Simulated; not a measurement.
# TeAs2: what a guessed cell relaxes into, part 3 of 3

Where does this trial cell of TeAs2 go when cell and atoms are let free?

DFT PBE, scalar-relativistic, plane waves, PAW. Earlier steps stand in the parts before.

**5. Full relaxation**

The end of the coarse run is made exact in the group found at a tolerance of 0.06 Å and reduced to its primitive cell.

input.yaml

```yaml
crystal:
  lattice:
    - [5.8800839769, 0.0, 0.0]
    - [0.0, 5.8800839769, 0.0]
    - [0.0, 0.0, 2.743120803]
  atoms:
    - { symbol: Te, position: [0.5, 0.5, 0.0] }
    - { symbol: As, position: [0.0, 0.5, 0.0] }
    - { symbol: As, position: [0.5, 0.0, 0.0] }
basis:
  ecutwfc: 420
kpoints:
  mp_grid: { grid: [8, 8, 16] }
hamiltonian:
  xc: pbe
scf:
  occupations: { method: gaussian, width: 0.1 }
output:
  forces: true
  stress: true
  eigenvalues: true
  write_density: true
  write_potential: true
  elf: true
  volumetric_format: npy
relax:
  adjacent_minimum: "off"
  f_tol: 0.01
  max_steps: 80
  cell: { stress_tol: 0.05 }
```

On the command line:

```sh
> dft run input.yaml --threads 1 --pin off --max-ram 2560MiB --backend cpu --events-out ev --progress --plain --runs-dir out
```

The program printed:

```text
Warning: RAYON_NUM_THREADS=1 ignored (pool sized by the plan → 1); use --threads N
Engine: dft, x86_64-unknown-linux-gnu
Pseudopotentials: kind: paw
Pseudopotential: Te, paw, valence charge 16, recommended cutoff 420 eV (normal), Te.paw
Pseudopotential: As, paw, valence charge 15, recommended cutoff 420 eV (normal), As.paw
Functional definition: PBE
  parameter kappa = 0.804
  parameter beta = 0.06672455060314922
  exchange = pbe_x(kappa = kappa, mu = beta*pi^2/3)
  correlation = pbe_c(beta = beta)
Crystal: 3 atoms, lattice volume = 94.844 Å³
Basis set: ecut = 420 eV, 1853 PW (Γ), exchange–correlation on 80×80×40 points (8 copies of the dense FFT grid, shifted against one another)
Bands: 28, of which v1, the nominal top of the filled ones, is band 23 counted from 1 (22 counted from 0)
Symmetry: 16 space group operations
Space group: P4/mmm (ITA 123), of the structure as read, at distance tolerance 4.6e-5 Å
k-points: 135 of 1024
Non-local potential: Te, projectors of the file, l = 0: 2, l = 1: 2, l = 2: 2, l = 3: 2
Non-local potential: As, projectors of the file, l = 0: 2, l = 1: 2, l = 2: 3, l = 3: 1
PAW form: soft (Blöchl's): semilocal exchange-correlation on the pseudo side does not see the compensation charge
PAW one-centre angular grid: Te, 590 points (default); XC on 64 Gauss nodes
PAW one-centre angular grid: As, 590 points (default); XC on 64 Gauss nodes
Initial density: superposition of atomic densities (neutral atoms: chi_scale 0, normalization atom), corrected by the library's trained network
Initial wavefunctions: pseudopotential atomic-orbital guess
Functional: x = pbe(κ = 0.804, μ = 0.2195149727645171), c = pbe(β = 0.06672455060314922)
SCF iter   1: F=—  HF=-16690.474754 eV  |F-HF|=—  |Δ(HF+E_count)|=         —  Δρ=4.15e-3  dr2=5.19e-2  ethr=1.77e-3  ⟨swp⟩=6.6  Hψ=16732  notcnv=0
preconditioner: auto → LDOS  [metal: Δε(μ)=0.014 eV  Ē_g=8.769 eV  σ=0.100 eV  W_gap=0.08  n_scr=22 (ndim 8)  ℏωp=15.3 eV  f_vac=0.164  D(μ)=1.97/eV (n_scr^D=8)  β→1.0]
SCF iter   2: F=—  HF=-16690.462315 eV  |F-HF|=—  |Δ(HF+E_count)|=   1.24e-2  Δρ=1.08e-3  dr2=7.69e-4  ethr=1.13e-4  ⟨swp⟩=2.0  Hψ=5913  notcnv=0  defer=37
SCF iter   3: F=—  HF=-16690.462609 eV  |F-HF|=—  |Δ(HF+E_count)|=   2.94e-4  Δρ=2.05e-4  dr2=5.77e-5  ethr=1.67e-6  ⟨swp⟩=2.0  Hψ=6174  notcnv=0  defer=37
SCF iter   4: F=—  HF=-16690.462568 eV  |F-HF|=—  |Δ(HF+E_count)|=   4.11e-5  Δρ=7.71e-5  dr2=1.38e-5  ethr=1.25e-7  ⟨swp⟩=2.0  Hψ=6143  notcnv=0  defer=37
SCF iter   5: F=—  HF=-16690.462560 eV  |F-HF|=—  |Δ(HF+E_count)|=   7.76e-6  Δρ=3.40e-5  dr2=2.02e-6  ethr=3.00e-8  ⟨swp⟩=2.0  Hψ=6143  notcnv=0  defer=37
SCF iter   6: F=—  HF=-16690.462560 eV  |F-HF|=—  |Δ(HF+E_count)|=   6.56e-7  Δρ=9.95e-6  dr2=1.49e-7  ethr=4.39e-9  ⟨swp⟩=2.3  Hψ=5732  notcnv=0  defer=37
SCF iter   7: F=-16690.462560 eV  HF=-16690.462560 eV  |F-HF|=9.53e-10  |Δ(HF+E_count)|=   2.15e-8  Δρ=1.63e-6  dr2=3.55e-9  ethr=2.17e-10  ⟨swp⟩=11.3  Hψ=24982  notcnv=0
SCF 1 converged in 7 iterations: F = -16690.462560 eV  dr2 = 3.55e-9
relax step   1: F+E_penalty+E_count = -16690.46256044 eV  Δ(F+E_penalty+E_count) = +0.000e0 eV  max|allowed force component| = 1.578e-30 eV/Å  Δτ_max = 0.0000 Å  P = +0.004 GPa  Ω = 94.844 Å³  (7 SCF iters, dr2 threshold 1.00e-7 eV, accepted)
Crystal: 3 atoms, lattice volume = 95.187 Å³
Basis set: ecut = 420 eV, 1861 PW (Γ), exchange–correlation on 80×80×40 points (8 copies of the dense FFT grid, shifted against one another)
Initial density: handed on by an earlier stage of this run
Initial wavefunctions: those handed on with the density
iter 1 solved again at ethr=5.36e-7 eV; its pass at ethr=3.10e-3 eV (dr2=2.47e-4 eV) is discarded
SCF iter   1: F=—  HF=-16690.463288 eV  |F-HF|=—  |Δ(HF+E_count)|=         —  Δρ=3.36e-4  dr2=3.08e-4  ethr=5.36e-7  ⟨swp⟩=3.0  Hψ=20491  notcnv=0
preconditioner: auto → LDOS  [metal: Δε(μ)=0.004 eV  Ē_g=8.789 eV  σ=0.100 eV  W_gap=0.02  n_scr=22 (ndim 8)  ℏωp=15.2 eV  f_vac=0.162  D(μ)=1.82/eV (n_scr^D=8)  β→1.0]
SCF iter   2: F=—  HF=-16690.463209 eV  |F-HF|=—  |Δ(HF+E_count)|=   7.85e-5  Δρ=6.31e-5  dr2=2.95e-6  ethr=5.36e-7  ⟨swp⟩=2.0  Hψ=4806  notcnv=0
SCF iter   3: F=—  HF=-16690.463209 eV  |F-HF|=—  |Δ(HF+E_count)|=   5.01e-7  Δρ=1.38e-5  dr2=3.07e-7  ethr=6.52e-10  ⟨swp⟩=12.1  Hψ=35138  notcnv=0
SCF iter   4: F=-16690.463209 eV  HF=-16690.463209 eV  |F-HF|=1.97e-8  |Δ(HF+E_count)|=   9.22e-9  Δρ=5.17e-6  dr2=3.13e-8  ethr=6.52e-10  ⟨swp⟩=9.7  Hψ=25916  notcnv=0
SCF 2 converged in 4 iterations: F = -16690.463209 eV  dr2 = 3.13e-8
relax step   2: F+E_penalty+E_count = -16690.46320881 eV  Δ(F+E_penalty+E_count) = -6.484e-4 eV  max|allowed force component| = 1.236e-29 eV/Å  Δτ_max = 0.0000 Å  P = +0.058 GPa  Ω = 95.187 Å³  energy of the carried Pulay correction = -3.625e-5 eV  (4 SCF iters, dr2 threshold 3.00e-7 eV, accepted)
Crystal: 3 atoms, lattice volume = 95.170 Å³
iter 1 solved again at ethr=3.73e-8 eV; its pass at ethr=3.10e-3 eV (dr2=1.72e-5 eV) is discarded
SCF iter   1: F=—  HF=-16690.463430 eV  |F-HF|=—  |Δ(HF+E_count)|=         —  Δρ=1.03e-4  dr2=2.40e-5  ethr=3.73e-8  ⟨swp⟩=3.0  Hψ=20434  notcnv=0
preconditioner: auto → LDOS  [metal: Δε(μ)=0.016 eV  Ē_g=8.782 eV  σ=0.100 eV  W_gap=0.09  n_scr=22 (ndim 8)  ℏωp=15.2 eV  f_vac=0.162  D(μ)=1.83/eV (n_scr^D=8)  β→1.0]
SCF iter   2: F=—  HF=-16690.463422 eV  |F-HF|=—  |Δ(HF+E_count)|=   8.29e-6  Δρ=2.44e-5  dr2=4.09e-7  ethr=3.73e-8  ⟨swp⟩=2.0  Hψ=4867  notcnv=0
SCF iter   3: F=-16690.463422 eV  HF=-16690.463422 eV  |F-HF|=5.94e-8  |Δ(HF+E_count)|=   1.27e-7  Δρ=5.37e-6  dr2=4.52e-8  ethr=6.42e-10  ⟨swp⟩=11.1  Hψ=28471  notcnv=0
SCF 3 converged in 3 iterations: F = -16690.463422 eV  dr2 = 4.52e-8
relax step   3: F+E_penalty+E_count = -16690.46342208 eV  Δ(F+E_penalty+E_count) = -2.133e-4 eV  max|allowed force component| = 1.735e-29 eV/Å  Δτ_max = 0.0000 Å  P = -0.006 GPa  Ω = 95.170 Å³  energy of the carried Pulay correction = -3.603e-5 eV  (3 SCF iters, dr2 threshold 2.95e-7 eV, accepted)
Initial wavefunctions: pseudopotential atomic-orbital guess (no wavefunctions were taken with the density)
iter 1 solved again at ethr=2.07e-7 eV; its pass at ethr=3.10e-3 eV (dr2=9.53e-5 eV) is discarded
SCF iter   1: F=—  HF=-16690.463040 eV  |F-HF|=—  |Δ(HF+E_count)|=         —  Δρ=7.86e-5  dr2=1.43e-7  ethr=2.07e-7  ⟨swp⟩=3.2  Hψ=25763  notcnv=0
preconditioner: auto → LDOS  [metal: Δε(μ)=0.015 eV  Ē_g=8.782 eV  σ=0.100 eV  W_gap=0.08  n_scr=22 (ndim 8)  ℏωp=15.2 eV  f_vac=0.162  D(μ)=1.83/eV (n_scr^D=8)  β→1.0]
SCF iter   2: F=—  HF=-16690.463457 eV  |F-HF|=—  |Δ(HF+E_count)|=   4.16e-4  Δρ=4.79e-6  dr2=2.54e-8  ethr=3.11e-10  ⟨swp⟩=3.0  Hψ=7509  notcnv=0
SCF iter   3: F=—  HF=-16690.463456 eV  |F-HF|=—  |Δ(HF+E_count)|=   7.63e-7  Δρ=3.87e-6  dr2=9.09e-9  ethr=5.52e-11  ⟨swp⟩=2.1  Hψ=6913  notcnv=0
SCF iter   4: F=—  HF=-16690.463457 eV  |F-HF|=—  |Δ(HF+E_count)|=   7.75e-7  Δρ=9.28e-7  dr2=1.26e-9  ethr=1.98e-11  ⟨swp⟩=2.0  Hψ=6232  notcnv=0
SCF iter   5: F=—  HF=-16690.463457 eV  |F-HF|=—  |Δ(HF+E_count)|=   8.43e-9  Δρ=3.98e-7  dr2=2.44e-10  ethr=2.73e-12  ⟨swp⟩=2.0  Hψ=6898  notcnv=0
SCF iter   6: F=-16690.463457 eV  HF=-16690.463457 eV  |F-HF|=3.64e-11  |Δ(HF+E_count)|=   2.35e-9  Δρ=6.21e-8  dr2=5.66e-12  ethr=1.00e-12  ⟨swp⟩=5.1  Hψ=19162  notcnv=0
SCF 4 converged in 6 iterations: F = -16690.463457 eV  dr2 = 5.66e-12
relax step   4: F+E_penalty+E_count = -16690.46345671 eV  Δ(F+E_penalty+E_count) = -3.462e-5 eV  max|allowed force component| = 1.525e-29 eV/Å  Δτ_max = 0.0000 Å  P = -0.006 GPa  Ω = 95.170 Å³  stress off target by 1.32e-2 GPa  SCF on the basis re-selected at this cell (its energy is not comparable with the rows above)  (6 SCF iters)
basis re-selected at this cell: Δ(F+E_penalty+E_count) = -3.462e-5 eV, ΔP = -0.000 GPa vs the last step (what re-selecting the basis moved, of the pressure what is left beyond the Pulay correction that the steps carried, after the strain that the cell walked since its last selection, with what the two solves' SCF thresholds leave and, on support functions, any second-order correction that the steps lacked; it is no measure of the basis error at this ecutwfc). This SCF's stress stands 1.32e-2 GPa from its target on what of the cell is left free (relax.cell.stress_tol is 5.00e-2 GPa) and its largest allowed force component is 1.53e-29 eV/Å (relax.f_tol is 1.00e-2 eV/Å): within both
SCF converged after 6 iterations
Free energy (F): -16690.463457 eV
Harris-Foulkes:  -16690.463457 eV  (|F-HF|=3.64e-11)
Internal energy: -16690.454315 eV  (E = F + TS)
E sigma→0 (E₀):  -16690.458886 eV
Entropy (-TS):   -0.009142 eV (-3.047 meV/atom)
Fermi energy:    6.720913 eV
--- Per-component energies (eV) ---
  E_band       = -872.834847
  E_kinetic    = 382.373396
  E_local      = -5925.255600  (includes V_loc(G=0)·N_el)
  E_nonlocal   = -1652.380091
  E_hartree    = 3247.364119
  E_xc         = -280.648233
  E_vxc        = -259.644759  (∫ρ·V_xc dr)
  E_paw        = -8330.703971  (= ΣΔE_a)
  E_vpaw       = 87.344027  (= ΣTr[D̂ρ^β])
  E_aug_tail   = -0.000173  (compensation charges beyond the density's cutoff)
  E_ewald      = -4131.203762
  E_smearing   = -0.009142  (= −TS)
  E_closure    = 0.000000  (closes the sum)
  Σ components = -16690.463457   (vs F -16690.463457, Δ=0.00e0)
--- Forces (eV/Å), atoms counted from 1 ---
  atom   1  Te     0.00000000     0.00000000    -0.00000000
  atom   2  As     0.00000000     0.00000000     0.00000000
  atom   3  As     0.00000000     0.00000000    -0.00000000
  max |Σ_I F_I| component: 7.73e-29 eV/Å
--- Stress (GPa, compression-positive) ---
       -0.001904       0.000000      -0.000000
        0.000000      -0.001904      -0.000000
       -0.000000      -0.000000      -0.013172
  P = ⅓ Tr σ = -0.0057 GPa (-0.057 kbar)
--- Band table (eV; the first three rows and the last of 135) ---
  k-point 0: bands = ["-31.1524", "-30.9012", "-30.9012", "-30.8578", "-30.8543", "-29.0892", "-29.0881", "-29.0415", "-29.0415", "-29.0033", "-29.0024", "-28.9851", "-28.9844", "-28.9682", "-28.9682", "-7.5273", "-4.5917", "-3.7954", "0.7973", "0.7973", "5.4080", "5.4080", "9.7453", "9.7453", "10.3917", "10.6728", "11.7707", "13.2156"]
  k-point 1: bands = ["-31.1406", "-30.9048", "-30.9048", "-30.8574", "-30.8540", "-29.0867", "-29.0856", "-29.0425", "-29.0425", "-29.0032", "-29.0024", "-28.9844", "-28.9837", "-28.9692", "-28.9692", "-7.4512", "-4.5215", "-3.7228", "0.8695", "0.8695", "5.4753", "5.4753", "9.8162", "9.8162", "10.4639", "10.7464", "10.7972", "12.4435"]
  k-point 2: bands = ["-31.1071", "-30.9150", "-30.9150", "-30.8564", "-30.8530", "-29.0795", "-29.0784", "-29.0453", "-29.0453", "-29.0029", "-29.0021", "-28.9821", "-28.9815", "-28.9719", "-28.9719", "-7.2233", "-4.3119", "-3.5056", "1.0835", "1.0835", "5.6747", "5.6747", "8.9380", "10.0254", "10.0254", "10.6802", "10.8381", "10.9786"]
  k-point 134: bands = ["-30.9951", "-30.9951", "-30.8475", "-30.8453", "-30.8398", "-29.0675", "-29.0673", "-29.0363", "-29.0363", "-29.0005", "-29.0005", "-28.9937", "-28.9935", "-28.9517", "-28.9517", "-3.0755", "-1.9010", "-1.9010", "0.1719", "2.5887", "2.5887", "6.8026", "7.0690", "7.0690", "7.2944", "8.4383", "8.7235", "11.6301"]
--- Relaxed structure (3 steps of the walk, 3 accepted, 1 SCFs on fresh bases) ---
  F+E_penalty+E_count = -16690.46345671 eV   max|allowed force component| = 1.525e-29 eV/Å   (the final SCF, on the basis selected at the relaxed cell)
  cell:  # Å, volume = 95.1700 Å³
    - [5.897750999977899, 6.208118897525721e-35, 0.0]
    - [6.208118897525721e-35, 5.897750999977899, 0.0]
    - [0.0, 0.0, 2.7360689800441413]
  atoms:
    - { symbol: Te, position: [0.49999999999999994, 0.49999999999999994, 0.0] }
    - { symbol: As, position: [-7.463349605737363e-38, 0.49999999999999994, 0.0] }
    - { symbol: As, position: [0.49999999999999994, -3.7316748028686483e-37, 0.0] }
```

Wall time 70 s (1 thread of AMD EPYC 7R43 (Zen 3), shared host); peak memory 0.62 GiB.

The steps of the relaxation:

```
step  E - E(step 1) (eV/cell)  largest force component (eV/Å)  pressure (GPa)  volume (Å³)
   1                   0.0000                          0.0000            0.00        94.84
   2                  -0.0006                          0.0000            0.06        95.19
   3                  -0.0009                          0.0000           -0.01        95.17
   4                  -0.0009                          0.0000           -0.01        95.17
```

Step 1 is the start. Step 4 repeats the geometry before it on a plane-wave basis chosen anew for that cell, so its energy need not be comparable with the rows above.

|  | before | after | change |
| --- | --- | --- | --- |
| a (Å) | 5.880 | 5.898 | +0.3 % |
| b (Å) | 5.880 | 5.898 | +0.3 % |
| c (Å) | 2.743 | 2.736 | -0.3 % |
| volume (Å³/atom) | 31.61 | 31.72 | +0.3 % |
| shortest distance (Å) | 2.743 | 2.736 | -0.3 % |
| space group (0.01 Å) | P4/mmm | P4/mmm | same |

The run keeps the 16 symmetry operations of the start, so it could not have lowered the symmetry.

Density in a lattice plane of the grid's cell (edges 5.90 and 5.90 Å, at 0.000 of the third edge), which holds Te and As.

Values in e/Å³, 12 rows by 12 columns:
```
 0.01  0.01  0.02  0.08  0.32  2.03  7.39  2.03  0.32  0.08  0.02  0.01
 0.02  0.02  0.02  0.05  0.15  0.35  0.49  0.35  0.15  0.05  0.02  0.02
 0.11  0.08  0.05  0.05  0.11  0.22  0.29  0.22  0.11  0.05  0.05  0.08
 0.46  0.32  0.15  0.11  0.21  0.46  0.63  0.46  0.21  0.11  0.15  0.32
 7.40  2.03  0.35  0.22  0.46  2.51  6.89  2.51  0.46  0.22  0.35  2.03
33.81  7.39  0.49  0.29  0.63  6.89 17.55  6.89  0.63  0.29  0.49  7.39
 7.40  2.03  0.35  0.22  0.46  2.51  6.89  2.51  0.46  0.22  0.35  2.03
 0.46  0.32  0.15  0.11  0.21  0.46  0.63  0.46  0.21  0.11  0.15  0.32
 0.11  0.08  0.05  0.05  0.11  0.22  0.29  0.22  0.11  0.05  0.05  0.08
 0.02  0.02  0.02  0.05  0.15  0.35  0.49  0.35  0.15  0.05  0.02  0.02
 0.01  0.01  0.02  0.08  0.32  2.03  7.39  2.03  0.32  0.08  0.02  0.01
 0.01  0.01  0.02  0.11  0.46  7.40 33.81  7.40  0.46  0.11  0.02  0.01
```
Columns run along the first of these edges and rows up along the second, over one cell in 12 and 12 even steps from the bottom left corner. Atoms in the plane (fractional): Te at (0.50, 0.50), As at (1.00, 0.50), As at (0.50, 1.00).

ELF in the same plane.

Values, 12 rows by 12 columns:
```
0.02 0.02 0.11 0.56 0.72 0.61 0.39 0.61 0.72 0.56 0.11 0.02
0.24 0.11 0.04 0.17 0.49 0.59 0.60 0.59 0.49 0.17 0.04 0.11
0.71 0.56 0.17 0.10 0.26 0.46 0.54 0.46 0.26 0.10 0.17 0.56
0.75 0.72 0.49 0.26 0.54 0.56 0.54 0.56 0.54 0.26 0.49 0.72
0.44 0.61 0.59 0.46 0.56 0.35 0.13 0.35 0.56 0.46 0.59 0.61
0.47 0.39 0.60 0.54 0.54 0.13 0.40 0.13 0.54 0.54 0.60 0.39
0.44 0.61 0.59 0.46 0.56 0.35 0.13 0.35 0.56 0.46 0.59 0.61
0.75 0.72 0.49 0.26 0.54 0.56 0.54 0.56 0.54 0.26 0.49 0.72
0.71 0.56 0.17 0.10 0.26 0.46 0.54 0.46 0.26 0.10 0.17 0.56
0.24 0.11 0.04 0.17 0.49 0.59 0.60 0.59 0.49 0.17 0.04 0.11
0.02 0.02 0.11 0.56 0.72 0.61 0.39 0.61 0.72 0.56 0.11 0.02
0.01 0.02 0.24 0.71 0.75 0.44 0.47 0.44 0.75 0.71 0.24 0.02
```
Columns run along the first of these edges and rows up along the second, over one cell in 12 and 12 even steps from the bottom left corner. Atoms in the plane (fractional): Te at (0.50, 0.50), As at (1.00, 0.50), As at (0.50, 1.00).

Both are smooth fields of the valence electrons: close to the nuclei they are not physical.

Maxima of ELF outside the ion cores: 0.77 beside As, off the lines to its neighbours, 1.2 Å from As; 0.60 on the Te–Te line, 1.4 Å from Te; 0.60 on the Te–As line, 1.2 Å from Te.

**6. Changed: ecutrho_ratio 12, xc_grid 4**

input.yaml

```yaml
crystal:
  lattice:
    - [5.897751, 0.0, 0.0]
    - [0.0, 5.897751, 0.0]
    - [0.0, 0.0, 2.73606898]
  atoms:
    - { symbol: Te, position: [0.5, 0.5, 0.0] }
    - { symbol: As, position: [0.0, 0.5, 0.0] }
    - { symbol: As, position: [0.5, 0.0, 0.0] }
basis:
  ecutwfc: 420
  ecutrho_ratio: 12
  xc_grid: 4
kpoints:
  mp_grid: { grid: [8, 8, 16] }
hamiltonian:
  xc: pbe
scf:
  occupations: { method: gaussian, width: 0.1 }
output:
  forces: true
  eigenvalues: true
  stress: true
```

On the command line:

```sh
> dft run input.yaml --threads 1 --pin off --max-ram 2560MiB --backend cpu --events-out ev --progress --plain --runs-dir out
```

The program printed (excerpt; [...] marks lines left out):

```text
Warning: RAYON_NUM_THREADS=1 ignored (pool sized by the plan → 1); use --threads N
[...]
[... 4 set-up lines as earlier in the session ...]
[...]
Crystal: 3 atoms, lattice volume = 95.170 Å³
[...]
Fermi energy:    6.720939 eV
[...]
--- Forces (eV/Å), atoms counted from 1 ---
  atom   1  Te     0.00000000     0.00000000     0.00000000
  atom   2  As     0.00000000    -0.00000000     0.00000000
  atom   3  As    -0.00000000    -0.00000000     0.00000000
[...]
--- Stress (GPa, compression-positive) ---
       -0.001884       0.000000       0.000000
        0.000000      -0.001884       0.000000
        0.000000       0.000000      -0.013112
  P = ⅓ Tr σ = -0.0056 GPa (-0.056 kbar)
--- Band table (eV; the first three rows and the last of 135) ---
[...]
```

It took 21 s on 1 thread of AMD EPYC 7R43 (Zen 3), shared host; peak memory 1.2 GiB.

```tsv
run	ending	energy change	pressure (GPa)	gap (eV)	force (eV/Å)	cycles	time
step 5	converged	0	0.0	0.00	0.00	-	70 s
variant	converged	0.0 meV/atom	0.0	0.00	0.00	7	21 s
```

Changing the numerical grids leaves the energy as it was (0.0 meV/atom).

**7. Summary of results**

The summary covers parts 1 to 3. Changes of volume or cell count from the first structure of part 1.

| quantity | value |
| --- | --- |
| symmetry at the end (tolerance 0.05 Å) | space group P4/mmm (No. 123) |
| conventional cell | a = 5.898 Å, b = 5.898 Å, c = 2.736 Å, α = 90.00°, β = 90.00°, γ = 90.00° |
| volume | 31.72 Å³/atom |
| energy over the elements | +0.59 eV/atom |
| gap on the mesh | none (metal) |

The space group P4/mmm (No. 123) is kept, and the volume per atom grows by 20.5 % from the first guess. The formation energy is positive, so the separate elements lie lower. No finished test with a distortion of lower symmetry is shown, so the end may be a saddle point. The runs treat Te without spin-orbit coupling.
